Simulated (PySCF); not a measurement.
# C₃H₇BF₂: NMR shifts at several levels of theory, part 2 of 2

PySCF 2.14.0. Atoms count from 0. The steps go on from the part before.

## Step 9: Shielding tensors: PBE0/aug-cc-pVDZ

What the job is given:

```
{"job": {"kind": "nmr", "xc": "PBE0", "basis": "aug-cc-pVDZ", "pop": true}, "charge": 0, "multiplicity": 1}
C     -0.317163     1.370445     0.181014
C     -0.010228    -0.004876    -0.424697
B      1.508610    -0.339173    -0.190237
F      2.397499    -0.118826    -1.145816
C     -0.878638    -1.077254     0.199509
F     -0.482645    -2.317347    -0.251188
H      0.241203     2.169675    -0.327938
H     -1.389087     1.613378     0.095482
H     -0.055857     1.410288     1.251403
H     -0.209557     0.025724    -1.510115
H      1.932845    -0.744091     0.872079
H     -0.785932    -1.063626     1.300496
H     -1.944069    -0.939890    -0.057093
```

Method: GIAO PBE0/aug-cc-pVDZ NMR shielding, non-relativistic, gas phase.

The program printed:

```text
coarse grid: 10856 points
cycle   1  E = -342.7112270377  dE =  4.714e-01  |g| = 5.776e-01  |ddm| = 8.845e+00
cycle   2  E = -342.6589181049  dE =  5.231e-02  |g| = 8.301e-01  |ddm| = 2.155e+00
cycle   3  E = -342.7725560562  dE = -1.136e-01  |g| = 7.152e-02  |ddm| = 1.092e+00
cycle   4  E = -342.7734303961  dE = -8.743e-04  |g| = 3.128e-02  |ddm| = 1.811e-01
cycle   5  E = -342.7736637292  dE = -2.333e-04  |g| = 3.678e-03  |ddm| = 6.418e-02
cycle   6  E = -342.7736664478  dE = -2.719e-06  |g| = 1.300e-03  |ddm| = 1.067e-02
final grid: 105648 points
cycle   7  E = -342.7808283938  dE = -4.291e-05  |g| = 6.703e-03  |ddm| = 1.671e-01
cycle   8  E = -342.7808227236  dE =  5.670e-06  |g| = 8.501e-03  |ddm| = 3.140e-02
cycle   9  E = -342.7808397637  dE = -1.704e-05  |g| = 9.836e-04  |ddm| = 1.498e-02
cycle  10  E = -342.7808399288  dE = -1.651e-07  |g| = 2.382e-04  |ddm| = 1.692e-03
cycle  11  E = -342.7808399377  dE = -8.912e-09  |g| = 5.379e-05  |ddm| = 4.469e-04
cycle  12  E = -342.7808399384  dE = -6.692e-10  |g| = 1.712e-05  |ddm| = 1.640e-04
converged SCF energy = -342.7808399384

GIAO shielding tensors (ppm)
atom      isotropic    diamagn.    paramagn.     s11        s22        s33       span
  0 C      189.077     201.844     -12.767    179.898    188.807    198.525     18.627
  1 C      164.534     206.333     -41.800    154.373    165.838    173.390     19.018
  2 B       56.352     220.437    -164.085     -1.902     77.091     93.866     95.768
  3 F      199.889     458.587    -258.699     26.477     99.034    474.155    447.678
  4 C      111.837     215.156    -103.319     72.414     93.146    169.951     97.537
  5 F      410.382     478.280     -67.898    374.575    394.373    462.197     87.622
  6 H       30.517      27.349       3.168     25.843     28.350     37.359     11.516
  7 H       30.523      26.257       4.266     26.426     28.242     36.900     10.475
  8 H       30.700      26.977       3.723     26.727     28.673     36.700      9.972
  9 H       29.681      26.938       2.742     27.046     28.502     33.494      6.448
 10 H       25.610      23.760       1.850     23.139     25.020     28.669      5.530
 11 H       26.819      29.235      -2.416     23.113     27.914     29.431      6.318
 12 H       26.917      28.691      -1.774     23.155     28.005     29.592      6.438
```

It took 18 s on 1 thread of Intel Xeon 6975P-C, shared host; peak memory 0.89 GiB.

This run: δ C4 83.3, C1 30.6, C0 6.0, B2 53.8, H10 5.79, H11 4.58 ppm.

## Step 10: Nuclear shieldings: PBE0/IGLO-III

Same as in step 9 but for these lines:

```diff
@@ -1,2 +1,2 @@
-{"job": {"kind": "nmr", "xc": "PBE0", "basis": "aug-cc-pVDZ", "pop": true}, "charge": 0, "multiplicity": 1}
+{"job": {"kind": "nmr", "xc": "PBE0", "basis": "IGLO-III", "pop": true}, "charge": 0, "multiplicity": 1}
 C     -0.317163     1.370445     0.181014
```

With the program's defaults for keys left out, this is: GIAO PBE0/IGLO-III NMR shielding, non-relativistic, gas phase.

The program printed:

```text
coarse grid: 10856 points
cycle   1  E = -342.8145027974  dE =  4.469e-01  |g| = 6.503e-01  |ddm| = 2.211e+00
cycle   2  E = -342.7479449074  dE =  6.656e-02  |g| = 9.638e-01  |ddm| = 8.636e-01
cycle   3  E = -342.8844335114  dE = -1.365e-01  |g| = 7.754e-02  |ddm| = 5.239e-01
cycle   4  E = -342.8853041783  dE = -8.707e-04  |g| = 4.164e-02  |ddm| = 5.562e-02
cycle   5  E = -342.8856888788  dE = -3.847e-04  |g| = 4.538e-03  |ddm| = 2.261e-02
cycle   6  E = -342.8856924004  dE = -3.522e-06  |g| = 1.642e-03  |ddm| = 3.134e-03
final grid: 105648 points
cycle   7  E = -342.8907861458  dE = -1.155e-04  |g| = 6.357e-03  |ddm| = 5.875e-02
cycle   8  E = -342.8907825534  dE =  3.592e-06  |g| = 7.417e-03  |ddm| = 8.197e-03
cycle   9  E = -342.8907953279  dE = -1.277e-05  |g| = 9.906e-04  |ddm| = 3.907e-03
cycle  10  E = -342.8907954541  dE = -1.262e-07  |g| = 4.509e-04  |ddm| = 8.873e-04
cycle  11  E = -342.8907954823  dE = -2.818e-08  |g| = 6.946e-05  |ddm| = 2.551e-04
cycle  12  E = -342.8907954832  dE = -9.597e-10  |g| = 1.971e-05  |ddm| = 4.540e-05
converged SCF energy = -342.8907954832

GIAO shielding tensors (ppm)
atom      isotropic    diamagn.    paramagn.     s11        s22        s33       span
  0 C      177.441     247.996     -70.555    167.090    177.165    188.067     20.978
  1 C      152.109     251.111     -99.002    140.458    154.330    161.539     21.081
  2 B       41.397     192.320    -150.924    -18.814     62.201     80.802     99.616
  3 F      181.122     466.996    -285.873     -3.079     75.863    470.583    473.662
  4 C       93.860     244.769    -150.909     52.198     74.067    155.314    103.115
  5 F      405.815     463.049     -57.234    367.240    388.357    461.850     94.610
  6 H       30.590      28.785       1.804     25.856     28.436     37.477     11.622
  7 H       30.560      29.163       1.398     26.381     28.278     37.023     10.642
  8 H       30.713      30.324       0.390     26.665     28.683     36.791     10.126
  9 H       29.728      30.806      -1.078     27.030     28.571     33.584      6.554
 10 H       25.739      29.436      -3.697     23.453     25.084     28.680      5.226
 11 H       26.839      29.717      -2.879     23.129     27.984     29.403      6.273
 12 H       26.965      28.754      -1.789     23.189     28.096     29.609      6.420
```

It took 27 s on 1 thread of Intel Xeon 6975P-C, shared host; peak memory 1.1 GiB.

In short: δ C4 89.9, C1 31.7, C0 6.3, B2 58.5, H10 5.63, H11 4.54 ppm.

## Step 11: NMR shieldings: PBE0/pcSseg-0

Same as in step 10 but for these lines:

```diff
@@ -1,2 +1,2 @@
-{"job": {"kind": "nmr", "xc": "PBE0", "basis": "IGLO-III", "pop": true}, "charge": 0, "multiplicity": 1}
+{"job": {"kind": "nmr", "xc": "PBE0", "basis": "pcSseg-0", "pop": true}, "charge": 0, "multiplicity": 1}
 C     -0.317163     1.370445     0.181014
```

Level: GIAO PBE0/pcSseg-0 NMR shielding, non-relativistic, gas phase.

The program printed:

```text
coarse grid: 10856 points
cycle   1  E = -341.9740431453  dE =  4.085e-01  |g| = 5.416e-01  |ddm| = 3.277e+00
cycle   2  E = -341.9339839817  dE =  4.006e-02  |g| = 7.782e-01  |ddm| = 1.501e+00
cycle   3  E = -342.0285113140  dE = -9.453e-02  |g| = 5.571e-02  |ddm| = 8.670e-01
cycle   4  E = -342.0290319597  dE = -5.206e-04  |g| = 2.730e-02  |ddm| = 8.350e-02
cycle   5  E = -342.0291748359  dE = -1.429e-04  |g| = 3.822e-03  |ddm| = 2.860e-02
cycle   6  E = -342.0291775090  dE = -2.673e-06  |g| = 1.184e-03  |ddm| = 4.448e-03
final grid: 105648 points
cycle   7  E = -341.9680136694  dE = -1.710e-05  |g| = 4.979e-03  |ddm| = 2.018e-02
cycle   8  E = -341.9680129010  dE =  7.684e-07  |g| = 5.575e-03  |ddm| = 1.116e-02
cycle   9  E = -341.9680185038  dE = -5.603e-06  |g| = 6.111e-04  |ddm| = 5.608e-03
cycle  10  E = -341.9680185708  dE = -6.708e-08  |g| = 9.798e-05  |ddm| = 6.881e-04
cycle  11  E = -341.9680185725  dE = -1.674e-09  |g| = 3.600e-05  |ddm| = 1.402e-04
cycle  12  E = -341.9680185728  dE = -3.264e-10  |g| = 8.689e-06  |ddm| = 4.907e-05
converged SCF energy = -341.9680185728

GIAO shielding tensors (ppm)
atom      isotropic    diamagn.    paramagn.     s11        s22        s33       span
  0 C      184.868     247.196     -62.328    174.242    184.120    196.242     22.000
  1 C      164.141     253.766     -89.625    149.792    166.854    175.777     25.985
  2 B       44.344     187.310    -142.966    -19.058     64.747     87.344    106.403
  3 F      145.289     467.477    -322.187    -83.152     12.767    506.252    589.405
  4 C      103.546     247.272    -143.725     61.675     84.570    164.394    102.718
  5 F      435.877     471.138     -35.261    387.998    420.465    499.167    111.169
  6 H       31.947      29.679       2.269     26.968     29.708     39.165     12.197
  7 H       31.855      29.774       2.081     27.424     29.500     38.641     11.217
  8 H       32.051      29.471       2.580     27.824     30.102     38.228     10.403
  9 H       31.358      32.845      -1.487     28.154     30.013     35.906      7.752
 10 H       26.126      27.748      -1.623     22.967     25.999     29.411      6.444
 11 H       28.074      29.511      -1.437     23.974     29.584     30.665      6.690
 12 H       28.112      29.511      -1.399     23.885     29.078     31.372      7.487
```

Run time: 4.9 s. Hardware: 1 thread of Intel Xeon 6975P-C, shared host; peak memory 0.46 GiB.

This run: δ C4 90.0, C1 29.4, C0 8.6, B2 60.5, H10 6.71, H11 4.76 ppm.

## Step 12: NMR shieldings: PBE0/pcSseg-2

Same as in step 11 but for these lines:

```diff
@@ -1,2 +1,2 @@
-{"job": {"kind": "nmr", "xc": "PBE0", "basis": "pcSseg-0", "pop": true}, "charge": 0, "multiplicity": 1}
+{"job": {"kind": "nmr", "xc": "PBE0", "basis": "pcSseg-2", "pop": true}, "charge": 0, "multiplicity": 1}
 C     -0.317163     1.370445     0.181014
```

Level: GIAO PBE0/pcSseg-2 NMR shielding, non-relativistic, gas phase.

The program printed:

```text
coarse grid: 10856 points
cycle   1  E = -342.8090361792  dE =  4.416e-01  |g| = 6.506e-01  |ddm| = 2.250e+00
cycle   2  E = -342.7439168782  dE =  6.512e-02  |g| = 9.510e-01  |ddm| = 9.379e-01
cycle   3  E = -342.8794792062  dE = -1.356e-01  |g| = 7.872e-02  |ddm| = 5.731e-01
cycle   4  E = -342.8804430461  dE = -9.638e-04  |g| = 3.735e-02  |ddm| = 6.602e-02
cycle   5  E = -342.8807576521  dE = -3.146e-04  |g| = 4.689e-03  |ddm| = 2.575e-02
cycle   6  E = -342.8807614322  dE = -3.780e-06  |g| = 1.573e-03  |ddm| = 3.707e-03
final grid: 105648 points
cycle   7  E = -342.8819706729  dE = -1.320e-04  |g| = 6.267e-03  |ddm| = 5.071e-02
cycle   8  E = -342.8819672612  dE =  3.412e-06  |g| = 7.320e-03  |ddm| = 9.081e-03
cycle   9  E = -342.8819799877  dE = -1.273e-05  |g| = 9.162e-04  |ddm| = 4.786e-03
cycle  10  E = -342.8819800959  dE = -1.082e-07  |g| = 4.301e-04  |ddm| = 9.550e-04
cycle  11  E = -342.8819801217  dE = -2.582e-08  |g| = 6.562e-05  |ddm| = 2.644e-04
cycle  12  E = -342.8819801225  dE = -8.212e-10  |g| = 1.981e-05  |ddm| = 5.418e-05
converged SCF energy = -342.8819801225

GIAO shielding tensors (ppm)
atom      isotropic    diamagn.    paramagn.     s11        s22        s33       span
  0 C      177.417     241.932     -64.515    167.068    177.215    187.967     20.899
  1 C      152.317     245.411     -93.094    140.741    154.461    161.750     21.009
  2 B       40.799     192.881    -152.082    -19.640     61.458     80.580    100.221
  3 F      180.996     466.693    -285.697     -4.536     76.383    471.140    475.675
  4 C       93.303     237.710    -144.407     51.511     73.384    155.015    103.503
  5 F      405.152     466.244     -61.092    367.048    386.867    461.541     94.493
  6 H       30.449      29.063       1.386     25.682     28.226     37.438     11.756
  7 H       30.418      29.080       1.338     26.220     28.082     36.953     10.733
  8 H       30.572      30.177       0.395     26.489     28.475     36.753     10.264
  9 H       29.630      31.046      -1.416     26.882     28.452     33.556      6.675
 10 H       25.740      29.282      -3.542     23.414     25.048     28.757      5.343
 11 H       26.743      29.693      -2.950     23.071     27.902     29.258      6.187
 12 H       26.866      28.795      -1.929     23.117     27.918     29.564      6.446
```

It took 38 s on 1 thread of Intel Xeon 6975P-C, shared host; peak memory 1.3 GiB.

This run: δ C4 90.8, C1 31.8, C0 6.7, B2 58.3, H10 5.51, H11 4.50 ppm.

## Step 13: Side by side: NMR shifts

Shifts (ppm) of some atoms, chosen among heavy atoms and hydrogens apart, with basis size and wall time:

| run | C4 | C1 | H10 | H12 | B2 | F3 | F5 | functions | time |
| --- | --- | --- | --- | --- | --- | --- | --- | --- | --- |
| PBE0/6-31G* | 81.7 | 26.8 | 5.80 | 4.42 | 52.7 | 6.5 | -215.5 | 98 | 5.9 s |
| PBE0/6-311+G(2d,p) | 86.5 | 30.6 | 5.65 | 4.37 | 55.8 | -11.9 | -231.4 | 204 | 18 s |
| PBE0/def2-SVP | 82.1 | 26.7 | 5.38 | 4.17 | 54.5 | 19.9 | -207.0 | 119 | 7.3 s |
| PBE0/def2-TZVP | 88.6 | 31.0 | 5.67 | 4.37 | 56.1 | -3.9 | -227.3 | 228 | 21 s |
| PBE0/cc-pVDZ | 83.2 | 30.6 | 5.45 | 4.26 | 55.2 | 11.9 | -212.1 | 119 | 8.4 s |
| PBE0/cc-pVTZ | 87.9 | 30.8 | 5.49 | 4.36 | 55.2 | -1.6 | -223.6 | 278 | 27 s |
| PBE0/aug-cc-pVDZ | 83.3 | 30.6 | 5.79 | 4.48 | 53.8 | -5.7 | -216.2 | 201 | 18 s |
| PBE0/IGLO-III | 89.9 | 31.7 | 5.63 | 4.41 | 58.5 | -6.5 | -231.2 | 280 | 27 s |
| PBE0/pcSseg-0 | 90.0 | 29.4 | 6.71 | 4.72 | 60.5 | 33.1 | -257.5 | 68 | 4.9 s |
| PBE0/pcSseg-2 | 90.8 | 31.8 | 5.51 | 4.38 | 58.3 | -5.2 | -229.3 | 314 | 38 s |

## Step 14: Summary of results

The summary covers parts 1 to 2.

```
                                                            quantity                             value
                                                         point group                                C1
                                rotational constants (main isotopes)              4.08, 2.63, 1.73 GHz
                                13C shifts against TMS (PBE0/6-31G*)               81.7, 26.8, 7.5 ppm
1H shifts against TMS (PBE0/6-31G*, means over atoms taken as alike)  5.80, 4.60, 4.42, 1.62, 0.72 ppm
                           11B shifts against BF3·OEt2 (PBE0/6-31G*)                          52.7 ppm
                              19F shifts against CFCl3 (PBE0/6-31G*)                   6.5, -215.5 ppm
                                            range of the shift of F5              -257.5 to -207.0 ppm
```

**Reading.** Single values in the summary come from the first run of each kind that ended normally (PBE0/6-31G*), which need not be the best level. Over 12 steps the energy fell by 0.072 eV; of the close pairs, B2–F3 changed most, 1.352 to 1.324 Å. No frequency check was run at this level, so the end point may be a saddle. At PBE0/6-31G*: Shielding is most anisotropic at F3 (span 476 ppm, paramagnetic term -271 ppm). Across the 10 runs the shift of F5 moves most, between -257.5 (PBE0/pcSseg-0) and -207.0 ppm (PBE0/def2-SVP). Most of that comes from the computed reference, not from the atom's own shielding.
